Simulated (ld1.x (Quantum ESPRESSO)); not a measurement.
**A PAW potential for P, from input to tests**

Do these settings give a usable potential? It is generated, then checked for transferability, scattering, ghosts and hardness.

Program: ld1.x (Quantum ESPRESSO) 7.5. Reference atom: PBE, scalar-relativistic, spherical and spin-unpolarised. All values are calculated.

## (1) Settings

Typed settings, in words:

```json
{
  "element": "phosphorus (P, Z = 15)",
  "type": "PAW",
  "frozen core": "[Ne]",
  "valence charge": "5",
  "reference configuration": "3s2 3p3",
  "partial waves": "3s (bound): rcut 1.00, rcutus 1.35 bohr; 3s channel at -0.7 Ry: rcut 1.00, rcutus 1.35 bohr; 3p (bound): rcut 1.25, rcutus 1.50 bohr; 3p channel at 0.15 Ry: rcut 1.25, rcutus 1.50 bohr; 3d channel at 0.2 Ry: rcut 0.95, rcutus 1.15 bohr",
  "local potential": "all-electron potential smoothed inside 1.00 bohr (lloc = -2)",
  "core correction": "Bessel-smoothed model core, default radius (core density twice the valence density)",
  "augmentation charge": "PSQ, radius 1.00 bohr"
}
```

An earlier all-electron run gives the scale for the radii.

All-electron outer shells of the reference configuration (PBE, scalar-relativistic, ld1.x):

```csv
shell,level (eV),outermost node (bohr),outermost maximum (bohr)
2s,-173.99,0.14,0.42
2p,-124.49,–,0.36
3s,-13.97,0.65,1.58
3p,-5.51,0.64,1.83
```

## (2) Generation

File P.in:

```
 &input
   title='P', zed=15., rel=1, dft='PBE', iswitch=3,
   config='[Ne] 3s2 3p3 3d-2',
   nld=3, rlderiv=1.65, eminld=-3.0, emaxld=5.0, deld=0.02
 /
 &inputp
   pseudotype=3, lpaw=.true., tm=.true., lloc=-2, rcloc=1.00,
   nlcc=.true., new_core_ps=.true.,
   which_augfun='PSQ', rmatch_augfun=1.00,
   file_pseudopw='P.UPF', file_wfcaegen='ae.wfc', file_wfcncgen='nc.wfc', file_beta='beta', file_chi='chi', file_wfcusgen='us.wfc'
 /
5
3S  1  0   2.00   0.00  1.00  1.35  0.0
3S  1  0   0.00  -0.70  1.00  1.35  0.0
3P  2  1   3.00   0.00  1.25  1.50  0.0
3P  2  1   0.00   0.15  1.25  1.50  0.0
3D  3  2  -2.00   0.20  0.95  1.15  0.0
 &test
   configts(1)='3s2 3p3'
 /
```

Run with:

```bash
ld1.x < P.in > P.out
```

The output, P.out (without the banner and most projector matrices):

```text
     Program LD1 v.7.5

     !!!!!!!!!!!!!!!!!!! WARNING !!!!!!!!!!!!!!!!!!!!!!!
     Message from routine ld1_readin:
     US requires at least two energies per channel 3D
     !!!!!!!!!!!!!!!!!!!!!!!!!!!!!!!!!!!!!!!!!!!!!!!!!!!
     --------------------------- All-electron run ----------------------------

     P
     scalar relativistic calculation

     atomic number is 15.00
     dft =PBE   lsd =0 sic =0 latt =0  beta=0.20 tr2=1.0E-14
     Exchange-correlation= PBE
                           (   1   4   3   4   0   0   0)
     mesh =1147 r(mesh) = 101.18493 a.u. xmin = -7.00 dx = 0.01250
     1 Ry =  13.60569312 eV, c = 137.03599908

     n l     nl                  e(Ry)          e(Ha)          e(eV)
     1 0     1S 1( 2.00)      -153.1838       -76.5919     -2084.1715
     2 0     2S 1( 2.00)       -12.7881        -6.3941      -173.9915
     2 1     2P 1( 6.00)        -9.1501        -4.5751      -124.4937
     3 0     3S 1( 2.00)        -1.0267        -0.5134       -13.9693
     3 1     3P 1( 3.00)        -0.4047        -0.2024        -5.5068

     final scf error:  5.1E-15 reached in  24 iterations

     Etot =    -683.805637 Ry,    -341.902819 Ha,   -9303.649656 eV

     Ekin =     685.944791 Ry,     342.972395 Ha,    9332.754320 eV
     Encl =   -1630.856241 Ry,    -815.428120 Ha,  -22188.929539 eV
     Eh   =     307.091979 Ry,     153.545990 Ha,    4178.199232 eV
     Exc  =     -45.986166 Ry,     -22.993083 Ha,    -625.673668 eV

     normalization and overlap integrals

     s(1S/1S) =  1.000000  <r> =   0.1036  <r2> =    0.0144  r(max) =   0.0675
     s(2S/2S) =  1.000000  <r> =   0.5197  <r2> =    0.3221  r(max) =   0.4187
     s(2P/2P) =  1.000000  <r> =   0.4853  <r2> =    0.2957  r(max) =   0.3559
     s(3S/3S) =  1.000000  <r> =   1.8959  <r2> =    4.1855  r(max) =   1.5753
     s(3P/3P) =  1.000000  <r> =   2.3728  <r2> =    6.7870  r(max) =   1.8302

     ------------------------ End of All-electron run ------------------------

     --------------------- Generating PAW atomic setup --------------------

      Generating local potential from pseudized AE potential:
      Matching radius rcloc =   1.0000
      Enforcing V''(0)=0 (lloc=-2)

      Local pseudo, rcloc= 0.992 Estimated cut-off energy=    30.10 Ry

      Computing core charge for nlcc:

       r > 0.99 : true rho core
      Core charge pseudized with two Bessel functions
      Integrated core pseudo-charge :   4.50
      Wfc-us  3S rcutus= 1.339  Estimated cut-off energy=    23.36 Ry
      Wfc-us  3S rcutus= 1.339  Estimated cut-off energy=    23.75 Ry
      Wfc-us  3P rcutus= 1.517  Estimated cut-off energy=    31.48 Ry
      Wfc-us  3P rcutus= 1.517  Estimated cut-off energy=    32.26 Ry
      Wfc-us  3D rcutus= 1.153  Estimated cut-off energy=    79.18 Ry

     Required augmentation: PSQ   radius:    1.000000

     Q pseudized with Bessel functions
     Expected ecutrho=     403.9565 due to l1=  2   l2=  2

     Estimated PAW energy =  -55.142185 Ryd

     The PAW screened D coefficients
     0.73078     0.79057     0.00000     0.00000     0.00000
     0.79057     0.85498     0.00000     0.00000     0.00000
     0.00000     0.00000     0.37797     0.44003     0.00000
     0.00000     0.00000     0.44003     0.51205     0.00000
     0.00000     0.00000     0.00000     0.00000    -0.19619

     The PAW descreened D coefficients (US)
     1.00664     1.07099     0.00000     0.00000     0.00000
     1.07099     1.13939     0.00000     0.00000     0.00000
     0.00000     0.00000     0.49111     0.55323     0.00000
     0.00000     0.00000     0.55323     0.62327     0.00000
     0.00000     0.00000     0.00000     0.00000    -0.12954

     ------------------- End of pseudopotential generation -------------------

     [... the all-electron block is printed once more ...]


     Computing logarithmic derivative in   1.64579
     Computing logarithmic derivative in   1.64579
     Computing the partial wave expansion
     R is outside the sphere for l=    0 j= 0.00
     R is outside the sphere for l=    0 j= 0.00
     R is outside the sphere for l=    1 j= 0.00
     R is outside the sphere for l=    1 j= 0.00
     R is outside the sphere for l=    2 j= 0.00

     ---------------------- Testing the pseudopotential ----------------------

     P
     scalar relativistic calculation

     atomic number is 15.00   valence charge is  5.00
     dft = SLA  PW   PBX  PBC   lsd =0 sic =0 latt =0  beta=0.20 tr2=1.0E-14
     mesh =1147 r(mesh) = 101.18493 xmin = -7.00 dx = 0.01250

     n l     nl             e AE (Ry)        e PS (Ry)    De AE-PS (Ry)
     1 0     3S   1( 2.00)       -1.02672       -1.02673        0.00001
     2 1     3P   1( 3.00)       -0.40475       -0.40475        0.00000

     eps = 5.5E-15  iter =  3

     Etot =    -683.805637 Ry,    -341.902819 Ha,   -9303.649656 eV
     Etotps =   -55.142200 Ry,     -27.571100 Ha,    -750.247858 eV

     Ekin =      17.106839 Ry,       8.553419 Ha,     232.750400 eV
     Encl =     -36.702728 Ry,     -18.351364 Ha,    -499.366048 eV
     Ehrt =      10.439852 Ry,       5.219926 Ha,     142.041422 eV
     Ecxc =     -45.986164 Ry,     -22.993082 Ha,    -625.673631 eV
     (Ecc =      -8.730571 Ry,      -4.365286 Ha,    -118.785475 eV)

     ---------------------- End of pseudopotential test ----------------------
```

Run time: 1 s. Hardware: 1 thread of Neoverse-V2, shared host. (Generation and the later configuration tests together.)

All-electron and pseudo partial waves u(r) = r·R(r), from the program's wave files:

| r (bohr) | 3s AE | 3s PS |
| --- | --- | --- |
| 0.075 | 0.1768 | 0.0102 |
| 0.150 | -0.0383 | 0.0223 |
| 0.225 | -0.2459 | 0.0382 |
| 0.300 | -0.3560 | 0.0594 |
| 0.375 | -0.3708 | 0.0871 |
| 0.450 | -0.3154 | 0.1220 |
| 0.525 | -0.2163 | 0.1643 |
| 0.600 | -0.0941 | 0.2138 |
| 0.675 | 0.0361 | 0.2695 |
| 0.750 | 0.1643 | 0.3302 |
| 0.825 | 0.2841 | 0.3940 |
| 0.900 | 0.3920 | 0.4591 |
| 0.975 | 0.4862 | 0.5231 |
| 1.050 | 0.5663 | 0.5840 |
| 1.125 | 0.6327 | 0.6397 |
| 1.200 | 0.6863 | 0.6881 |
| 1.275 | 0.7278 | 0.7280 |
| 1.350 | 0.7580 | 0.7580 |
| 1.425 | 0.7783 | 0.7783 |
| 1.500 | 0.7896 | 0.7896 |
| 1.575 | 0.7931 | 0.7931 |
| 1.650 | 0.7899 | 0.7899 |
| 1.725 | 0.7812 | 0.7812 |
| 1.800 | 0.7678 | 0.7678 |
| 1.875 | 0.7505 | 0.7505 |
| 1.950 | 0.7302 | 0.7302 |

(Continued in part 2 of 2.)
